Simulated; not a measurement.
# MoRu3: further runs on a relaxed guess, part 2 of 2

This session takes a relaxed cell of MoRu3 and sets out to compute bands, density of states and charges and see how the gap depends on the functional.

DFT PBE, scalar-relativistic, plane waves, PAW.

**3. Level of theory: LDA**

Input file input.yaml:

```yaml
crystal:
  lattice:
    - [2.744919862, 0.0, 0.0]
    - [-1.372459931, 2.3771703318, 0.0]
    - [0.0, 0.0, 8.7516105927]
  atoms:
    - { symbol: Mo, position: [0.3333333333, 0.6666666667, 0.5] }
    - { symbol: Ru, position: [0.3333333333, 0.6666666667, 0.0] }
    - { symbol: Ru, position: [0.6666666667, 0.3333333333, 0.7553448432] }
    - { symbol: Ru, position: [0.6666666667, 0.3333333333, 0.2446551568] }
basis:
  ecutwfc: 420
kpoints:
  mp_grid: { grid: [18, 18, 6] }
  band_path:
    path:
      - [[0.0, 0.0, 0.0], [0.5, 0.0, 0.0], [0.33333333, 0.33333333, 0.0], [0.0, 0.0, 0.0], [0.0, 0.0, 0.5], [0.5, 0.0, 0.5], [0.33333333, 0.33333333, 0.5], [0.0, 0.0, 0.5]]
      - [[0.5, 0.0, 0.5], [0.5, 0.0, 0.0]]
      - [[0.33333333, 0.33333333, 0.5], [0.33333333, 0.33333333, 0.0]]
    npoints: 14
hamiltonian:
  xc: lda
scf:
  occupations: { method: gaussian, width: 0.1 }
  n_extra_bands: 10
output:
  forces: true
  stress: true
  eigenvalues: true
  populations: true
  dos: { projected: true, de: 0.02, nscf_kmesh: { grid: [22, 22, 8] } }
  bader: true
  write_density: true
  write_potential: true
  elf: true
  volumetric_format: npy
```

Command:

```
> dft run input.yaml --threads 1 --pin off --max-ram 2560MiB --backend cpu --events-out ev --progress --plain --runs-dir out
```

Output:

```text
Warning: RAYON_NUM_THREADS=1 ignored (pool sized by the plan → 1); use --threads N
scf.n_extra_bands = 10 over 31 filled bands (N_el = 62.0): the run solves 41 bands
Engine: dft, x86_64-unknown-linux-gnu
Pseudopotentials: kind: paw
Pseudopotential: Mo, paw, valence charge 14, recommended cutoff 420 eV (normal), Mo.paw
Pseudopotential: Ru, paw, valence charge 16, recommended cutoff 420 eV (normal), Ru.paw
Functional definition: SPW92
  exchange = slater_x
  correlation = pw_c
Crystal: 4 atoms, lattice volume = 57.106 Å³
Basis set: ecut = 420 eV, 1127 PW (Γ)
Bands: 41, of which v1, the nominal top of the filled ones, is band 31 counted from 1 (30 counted from 0)
Symmetry: 12 space group operations
Space group: P-6m2 (ITA 187), of the structure as read, at distance tolerance 3.9e-5 Å
k-points: 148 of 1944 (time reversal used)
Non-local potential: Mo, projectors of the file, l = 0: 3, l = 1: 2, l = 2: 2, l = 3: 1
Non-local potential: Ru, projectors of the file, l = 0: 3, l = 1: 2, l = 2: 2, l = 3: 1
PAW form: soft (Blöchl's): semilocal exchange-correlation on the pseudo side does not see the compensation charge
PAW frozen core: Mo, regenerated for the run's functional, and the local potential with it (the file was generated under x = pbe(κ = 0.804, μ = 0.2195149727645171), c = pbe(β = 0.06672455060314922))
PAW frozen core: Ru, regenerated for the run's functional, and the local potential with it (the file was generated under x = pbe(κ = 0.804, μ = 0.2195149727645171), c = pbe(β = 0.06672455060314922))
PAW one-centre angular grid: Mo, 590 points (default); XC on 64 Gauss nodes
PAW one-centre angular grid: Ru, 590 points (default); XC on 64 Gauss nodes
Initial density: superposition of atomic densities (neutral atoms: chi_scale 0, normalization atom), corrected by the library's trained network
Initial wavefunctions: pseudopotential atomic-orbital guess
Functional: x = slater, c = lda
SCF iter   1: F=—  HF=-22117.449633 eV  |F-HF|=—  |Δ(HF+E_count)|=         —  Δρ=1.35e-2  dr2=2.34e-1  ethr=1.77e-3  ⟨swp⟩=5.8  Hψ=22501  notcnv=0  defer=25
preconditioner: auto → Kerker (q_TF=auto, 2.766 Å⁻¹)  [metal: Δε(μ)=0.002 eV  Ē_g=6.606 eV  σ=0.100 eV  W_gap=0.01  n_scr=24 (ndim 8)  ℏωp=26.9 eV  f_vac=0.000  D(μ)=4.09/eV (n_scr^D=52)]
SCF iter   2: F=—  HF=-22117.440798 eV  |F-HF|=—  |Δ(HF+E_count)|=   8.84e-3  Δρ=6.90e-3  dr2=6.34e-2  ethr=3.78e-4  ⟨swp⟩=1.0  Hψ=7252  notcnv=0  defer=29
SCF iter   3: F=—  HF=-22117.437195 eV  |F-HF|=—  |Δ(HF+E_count)|=   3.60e-3  Δρ=7.92e-4  dr2=4.35e-4  ethr=1.02e-4  ⟨swp⟩=1.0  Hψ=5735  notcnv=0  defer=29
SCF iter   4: F=—  HF=-22117.437133 eV  |F-HF|=—  |Δ(HF+E_count)|=   6.22e-5  Δρ=1.63e-4  dr2=1.85e-5  ethr=7.01e-7  ⟨swp⟩=2.4  Hψ=9802  notcnv=0  defer=29
SCF iter   5: F=—  HF=-22117.437133 eV  |F-HF|=—  |Δ(HF+E_count)|=   4.81e-7  Δρ=5.29e-5  dr2=3.80e-6  ethr=2.99e-8  ⟨swp⟩=2.0  Hψ=7924  notcnv=0  defer=29
SCF iter   6: F=-22117.437132 eV  HF=-22117.437132 eV  |F-HF|=2.44e-8  |Δ(HF+E_count)|=   1.93e-7  Δρ=9.15e-6  dr2=4.86e-8  ethr=1.61e-10  ⟨swp⟩=11.3  Hψ=40125  notcnv=0
SCF 1 converged in 6 iterations: F = -22117.437132 eV  dr2 = 4.86e-8
NSCF: frozen V_eff on 129 k-points
NSCF: frozen V_eff on 260 k-points
SCF converged after 6 iterations
Free energy (F): -22117.437132 eV
Harris-Foulkes:  -22117.437132 eV  (|F-HF|=2.44e-8)
Internal energy: -22117.415802 eV  (E = F + TS)
E sigma→0 (E₀):  -22117.426467 eV
Entropy (-TS):   -0.021331 eV (-5.333 meV/atom)
Fermi energy:    21.964316 eV
--- Per-component energies (eV) ---
  E_band       = -257.055727
  E_kinetic    = 1982.268669
  E_local      = -4786.072600  (includes V_loc(G=0)·N_el)
  E_nonlocal   = 1192.672452
  E_hartree    = 1559.848787
  E_xc         = -750.194120
  E_vxc        = -944.266880  (∫ρ·V_xc dr)
  E_paw        = -13113.111983  (= ΣΔE_a)
  E_vpaw       = -821.350351  (= ΣTr[D̂ρ^β])
  E_aug_tail   = -0.000655  (compensation charges beyond the density's cutoff)
  E_ewald      = -8205.014222
  E_core_change = 2.187871  (= ΣΔE_core)
  E_smearing   = -0.021331  (= −TS)
  E_closure    = -0.000000  (closes the sum)
  Σ components = -22117.437132   (vs F -22117.437132, Δ=0.00e0)
--- Forces (eV/Å), atoms counted from 1 ---
  atom   1  Mo     0.00000000    -0.00000000     0.00000000
  atom   2  Ru     0.00000000    -0.00000000     0.00000000
  atom   3  Ru    -0.00000000     0.00000000     0.09234274
  atom   4  Ru    -0.00000000     0.00000000    -0.09234274
  max |Σ_I F_I| component: 1.85e-17 eV/Å
--- Stress (GPa, compression-positive) ---
      -15.036330       0.000000       0.000000
        0.000000     -15.036330       0.000000
        0.000000       0.000000     -15.625422
  P = ⅓ Tr σ = -15.2327 GPa (-152.327 kbar)
--- Band table (eV; the first three rows and the last of 148) ---
  k-point 0: bands = ["-50.8705", "-50.6335", "-50.6133", "-38.6451", "-21.2045", "-20.6967", "-20.5418", "-20.5418", "-20.4115", "-20.3154", "-20.3154", "-20.2996", "-20.2996", "-12.8294", "-12.0367", "-12.0367", "14.3855", "16.1085", "16.2499", "16.6559", "19.4279", "19.4279", "19.5523", "19.5523", "19.5523", "19.6938", "19.9955", "19.9955", "20.3267", "21.0509", "21.0509", "21.1543", "21.1543", "22.9238", "22.9238", "22.9489", "22.9489", "23.4525", "24.8225", "24.8225", "32.3813"]
  k-point 1: bands = ["-50.8705", "-50.6336", "-50.6133", "-38.6451", "-21.2029", "-20.7016", "-20.5418", "-20.5418", "-20.4081", "-20.3155", "-20.3155", "-20.2995", "-20.2995", "-12.8294", "-12.0367", "-12.0367", "14.4579", "15.9304", "16.2211", "16.7093", "19.4134", "19.4134", "19.4882", "19.5653", "19.5653", "19.9169", "19.9899", "19.9899", "20.4179", "20.9762", "20.9762", "21.2950", "21.2950", "22.6422", "22.6422", "23.1614", "23.1614", "23.2058", "24.8354", "24.8354", "32.7021"]
  k-point 2: bands = ["-50.8705", "-50.6337", "-50.6132", "-38.6451", "-21.1998", "-20.7111", "-20.5418", "-20.5418", "-20.4017", "-20.3156", "-20.3156", "-20.2994", "-20.2994", "-12.8295", "-12.0367", "-12.0367", "14.6611", "15.5308", "16.2408", "16.7350", "19.3949", "19.3949", "19.5195", "19.5741", "19.5741", "19.9912", "19.9912", "20.0074", "20.8999", "20.8999", "20.9347", "21.5507", "21.5507", "22.3108", "22.3108", "22.5719", "23.3017", "23.3017", "24.8607", "24.8607", "33.5497"]
  k-point 147: bands = ["-50.7495", "-50.5320", "-50.5320", "-38.4033", "-21.0892", "-21.0354", "-21.0214", "-20.7781", "-20.7694", "-20.7081", "-20.5985", "-20.5541", "-20.4813", "-12.9575", "-12.9564", "-12.6118", "17.1696", "17.6189", "17.7010", "17.9258", "17.9277", "18.2511", "18.4912", "18.9859", "19.4675", "19.5608", "19.8816", "20.2180", "20.9711", "21.6361", "22.6072", "23.0206", "23.1643", "23.5925", "23.6263", "24.7830", "29.3679", "29.4162", "30.0820", "30.3517", "30.4247"]
--- Löwdin populations: 4 sites ---
  site symbol       q [e]
     0     Mo     13.9124
     1     Ru     15.9127
     2     Ru     15.9225
     3     Ru     15.9225
  spilling = 0.005320 (of n_electrons = 62.000000)
--- Bader charges: 4 sites ---
  site symbol  charge [e]  shift [e]
     0     Mo      0.3977     0.0001
     1     Ru     -0.0065     0.0000
     2     Ru     -0.1956     0.0000
     3     Ru     -0.1956     0.0000
  estimated error of the sums over rays = 6.2e-4 e
```

Run time: 2.7 min. Hardware: 1 thread of Intel Xeon at 2.50GHz (Skylake/Cascade Lake), shared host; peak memory 0.65 GiB.

Site by site:

```csv
atom,Löwdin electrons,Bader charge (e),Bader volume (Å³)
Mo1,13.91,+0.40,13.9
Ru2,15.91,-0.01,14.0
Ru3,15.92,-0.20,14.6
Ru4,15.92,-0.20,14.6
```

The Löwdin counts miss 0.33 of the 62 electrons, which the atomic orbitals do not span, so they are no charges.

bands.tsv at the labelled points (eV, zero at the Fermi level; the bands nearest the Fermi level):

| point | band 27 | band 28 | band 29 | band 30 | band 31 | band 32 | band 33 | band 34 |
| --- | --- | --- | --- | --- | --- | --- | --- | --- |
| Γ | -1.97 | -1.97 | -1.64 | -0.91 | -0.91 | -0.81 | -0.81 | 0.96 |
| M | -1.01 | -0.82 | -0.04 | 0.69 | 1.23 | 1.45 | 1.76 | 1.80 |
| K | -2.05 | -1.77 | -0.94 | -0.67 | 0.01 | 1.17 | 1.54 | 1.70 |
| Γ | -1.97 | -1.97 | -1.64 | -0.91 | -0.91 | -0.81 | -0.81 | 0.96 |
| A | -1.97 | -1.97 | -1.10 | -1.10 | -0.34 | -0.20 | -0.20 | -0.10 |
| L | -1.20 | -0.58 | 0.97 | 1.09 | 1.34 | 1.39 | 1.76 | 1.79 |
| H | -2.08 | -1.75 | -0.99 | -0.33 | 0.64 | 1.06 | 1.20 | 1.63 |
| A | -1.97 | -1.97 | -1.10 | -1.10 | -0.34 | -0.20 | -0.20 | -0.10 |
| L | -1.20 | -0.58 | 0.97 | 1.09 | 1.34 | 1.39 | 1.76 | 1.79 |
| M | -1.01 | -0.82 | -0.04 | 0.69 | 1.23 | 1.45 | 1.76 | 1.80 |
| H | -2.08 | -1.75 | -0.99 | -0.33 | 0.64 | 1.06 | 1.20 | 1.63 |
| K | -2.05 | -1.77 | -0.94 | -0.67 | 0.01 | 1.17 | 1.54 | 1.70 |

Counts of states by energy window (eV from the Fermi level), total and by projection:

| from | to | total | Mo 4d | Ru 5s | Ru 4d |
| --- | --- | --- | --- | --- | --- |
| -7 | -6 | 0.32 | 0.00 | 0.23 | 0.01 |
| -6 | -5 | 3.46 | 0.27 | 0.65 | 2.33 |
| -5 | -4 | 4.97 | 0.76 | 0.38 | 3.58 |
| -4 | -3 | 5.28 | 1.06 | 0.22 | 3.82 |
| -3 | -2 | 5.49 | 0.80 | 0.20 | 4.33 |
| -2 | -1 | 5.97 | 1.15 | 0.22 | 4.41 |
| -1 | 0 | 4.41 | 1.10 | 0.17 | 2.91 |
| 0 | 1 | 3.57 | 0.71 | 0.11 | 2.61 |
| 1 | 2 | 4.69 | 0.99 | 0.14 | 3.42 |
| 2 | 3 | 3.71 | 1.78 | 0.21 | 1.52 |
| 3 | 4 | 1.29 | 0.49 | 0.29 | 0.31 |
| 4 | 5 | 1.21 | 0.39 | 0.32 | 0.18 |
| 5 | 6 | 1.05 | 0.17 | 0.30 | 0.11 |

Below -7 eV lie 32 or so more states.

Density in a lattice plane of the grid's cell (edges 2.74 and 8.75 Å, at 0.667 of the third edge), which holds Mo and Ru.

Ten even steps from ' ' (0.28 e/Å³) to '@' (9.87 e/Å³):
```
  ::****--      
      ..        
                
                
            ....
                
                
                
  ::==++--      
  ==****++..    
  ::==++--      
                
                
                
            ....
                
                
      ..        
  ::****--      
  ++@@@@**..    
```
Columns run along the first of these edges and rows up along the second, over one cell in 8 and 20 even steps from the bottom left corner. Atoms in the plane (fractional): Mo at (0.33, 0.50), Ru at (0.33, 0.00).

ELF in the same plane.

Values, 12 rows by 6 columns:
```
0.24 0.40 0.51 0.40 0.25 0.29
0.24 0.31 0.32 0.31 0.25 0.25
0.34 0.24 0.29 0.24 0.35 0.47
0.27 0.32 0.32 0.32 0.27 0.23
0.21 0.41 0.61 0.42 0.22 0.33
0.39 0.70 0.33 0.73 0.41 0.28
0.21 0.41 0.61 0.42 0.22 0.33
0.27 0.32 0.32 0.32 0.27 0.23
0.34 0.24 0.29 0.24 0.35 0.47
0.24 0.31 0.32 0.31 0.25 0.25
0.24 0.40 0.51 0.40 0.25 0.29
0.34 0.63 0.24 0.66 0.36 0.29
```
Columns run along the first of these edges and rows up along the second, over one cell in 6 and 12 even steps from the bottom left corner. Atoms in the plane (fractional): Mo at (0.33, 0.50), Ru at (0.33, 0.00).

Both are smooth fields of the valence electrons: close to the nuclei they are not physical.

**4. The levels side by side**

```csv
level,gap (eV),pressure (GPa),CPU time,against the first
PBE,0.00,0.0,2.8 min,× 1
LDA,0.00,-15.2,2.7 min,× 0.96
```

All at the geometry relaxed with the first.

**5. Summary of results**

What follows sums up all 2 parts.

| quantity | value |
| --- | --- |
| gap | none (metal) |
| states at the Fermi level | 4.01 per eV per cell |
| Bader charges | Mo +0.41, Ru -0.20 to -0.01 e |
| gap (LDA) | none (metal) |
| states at the Fermi level (LDA) | 4.03 per eV per cell |
| Bader charges (LDA) | Mo +0.40, Ru -0.20 to -0.01 e |

In words: Bands cross the Fermi level: a metal at this level of theory. Of the projected weight within 0.25 eV of the Fermi level, the largest part is Ru 4d (72 %). Charge transfer between the atoms is moderate (Bader charges up to 0.4 e). All levels find a metal. At this fixed cell LDA gives -15.2 GPa, so it would relax to a smaller volume.
